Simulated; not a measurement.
# PI3: the cost of one run

Computed with an electronic-structure code (DFT PBEsol, scalar-relativistic, plane waves, PAW, unless a step's input says otherwise).

## Step 1: Starting point

The structure is hexagonal, space group P6_3 (No. 173). Conventional cell: a = 7.275 Å, b = 7.275 Å, c = 7.639 Å, α = 90.00°, β = 90.00°, γ = 120.00°. P (site symmetry 3) has 3 I at 2.47 Å as nearest neighbours. I (site symmetry 1) is surrounded by 1 P at 2.47 Å.

As a file:

```xyz
8
Lattice="7.2746 0.0000 0.0000 -3.6373 6.3000 0.0000 0.0000 0.0000 7.6392" Properties=species:S:1:pos:R:3 pbc="T T T"
P     3.6373    2.1000    4.8774
P     0.0000    4.2000    1.0578
I     1.3973    1.9341    3.8388
I     2.2400    4.3659    0.0192
I    -1.2637    6.0570    0.0192
I     4.6137    4.1228    3.8388
I     4.9010    0.2430    3.8388
I    -0.9764    2.1771    0.0192
```

Source of the structure: the Materials Project (structure only).

## Step 2: Quick check of gap, pressure and forces

The input, input.yaml:

```yaml
crystal:
  lattice:
    - [7.2746042851, 0.0, 0.0]
    - [-3.6373021425, 6.2999921134, 0.0]
    - [0.0, 0.0, 7.63920148]
  atoms:
    - { symbol: P, position: [0.66666667, 0.33333333, 0.63847451] }
    - { symbol: P, position: [0.33333333, 0.66666667, 0.13847451] }
    - { symbol: I, position: [0.3455789, 0.30700691, 0.50250916] }
    - { symbol: I, position: [0.6544211, 0.69299309, 0.00250916] }
    - { symbol: I, position: [0.30700691, 0.96142801, 0.00250916] }
    - { symbol: I, position: [0.96142801, 0.6544211, 0.50250916] }
    - { symbol: I, position: [0.69299309, 0.03857199, 0.50250916] }
    - { symbol: I, position: [0.03857199, 0.3455789, 0.00250916] }
basis:
  ecutwfc: 420
kpoints:
  mp_grid: { grid: [3, 3, 4] }
hamiltonian:
  xc: pbesol
scf:
  occupations: { method: gaussian, width: 0.1 }
output:
  forces: true
  stress: true
  eigenvalues: true
```

The run is started by

```sh
dft run input.yaml --threads 4 --pin off --max-ram 5120MiB --backend cpu --events-out ev --progress --plain --runs-dir out
```

What time and memory should one allow on 4 threads of Intel Xeon Platinum 8488C (Sapphire Rapids), shared host?

About 2.8 s, with a peak of 0.87 GiB.
